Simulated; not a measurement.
# F2Ge (SMILES [F][Ge][F]): wB97/def2-mTZVP

We compute molecular dynamics of F2Ge. 

Program for the calculation: unnamed code.

### 1 Starting point

The species is F2Ge (3 atoms), typed as a singlet with charge 0. SMILES: `[F][Ge][F]`. The coordinates come from a PBE0-D4/def2-TZVP relaxation. The run starts from this shape.

Bond lengths: F1–Ge2 1.745 Å, Ge2–F3 1.745 Å. Angles: F1–Ge2–F3 97.2°.

### 2 A short trajectory at wB97/def2-mTZVP

Input file run.yaml:

```yaml
crystal:
  periodic: [false, false, false]
  atoms:
    - {symbol: F, position_ang: [-0.675900, -1.101800, -0.497500]}
    - {symbol: Ge, position_ang: [0.637500, -0.295200, 0.320200]}
    - {symbol: F, position_ang: [0.027600, 1.332100, 0.164100]}
basis:
  gaussian: {orbitals: def2-mTZVP}
hamiltonian: {xc: {name: wB97}}
md:
  timestep: 2 fs
  n_steps: 50
  ensemble: nve
  temperature: 700
  initial_velocities: maxwell_boltzmann
  seed: 277
```

The run is started by

```
$ dft run run.yaml --threads 1 --pin off --max-ram 2610MiB --events-out events.jsonl --progress --plain --runs-dir runs
```

The log of the run:

```text
Warning: RAYON_NUM_THREADS=1 ignored (pool sized by the plan → 1); use --threads N
[... 18 lines left out ...]
629 factors; their error is unknown
[... 47 lines left out ...]
629 factors; their error is unknown
[... 43 lines left out ...]
629 factors; their error is unknown
[... 40 lines left out ...]
629 factors; their error is unknown
[... 43 lines left out ...]
629 factors; their error is unknown
[... 42 lines left out ...]
629 factors; their error is unknown
[... 43 lines left out ...]
629 factors; their error is unknown
[... 41 lines left out ...]
629 factors; their error is unknown
[... 42 lines left out ...]
629 factors; their error is unknown
[... 6 lines left out ...]
629 factors; their error is unknown
[... 7 lines left out ...]
629 factors; their error is unknown
[... 6 lines left out ...]
629 factors; their error is unknown
[... 6 lines left out ...]
629 factors; their error is unknown
[... 4 lines left out ...]
629 factors; their error is unknown
[... 6 lines left out ...]
Total energy: -61959.65576268 eV, -2276.9753515153 hartree
[... 3 lines left out ...]
Dipole moment:     0.477704    -0.191280     0.243273 e Å
```

It took 3.3 min on 1 thread of Arm Neoverse V1, shared host; peak memory 0.13 GiB.

Steps, from the record of the run:

```tsv
step	potential energy change (eV)	largest force (eV/Å)	temperature (K)
0	0.0000	0.3715	700
3	0.0260	1.1574	503
6	0.0830	1.9390	68
9	0.0748	1.8757	131
12	0.0156	0.9624	582
15	0.0117	0.6465	610
18	0.0790	2.0610	99
21	0.0714	1.9770	157
24	0.0049	0.5567	663
27	0.0198	1.0526	551
30	0.0776	1.8384	109
33	0.0771	1.7813	113
36	0.0206	0.9442	545
39	0.0063	0.6975	652
42	0.0688	2.0965	177
45	0.0800	2.2836	92
48	0.0159	1.0094	578
50	0.0044	0.3921	667
```

### 3 Results

Level: wB97/def2-mTZVP.

| quantity | value |
| --- | --- |
| potential energy of the last frame | -2276.97535 Eh |
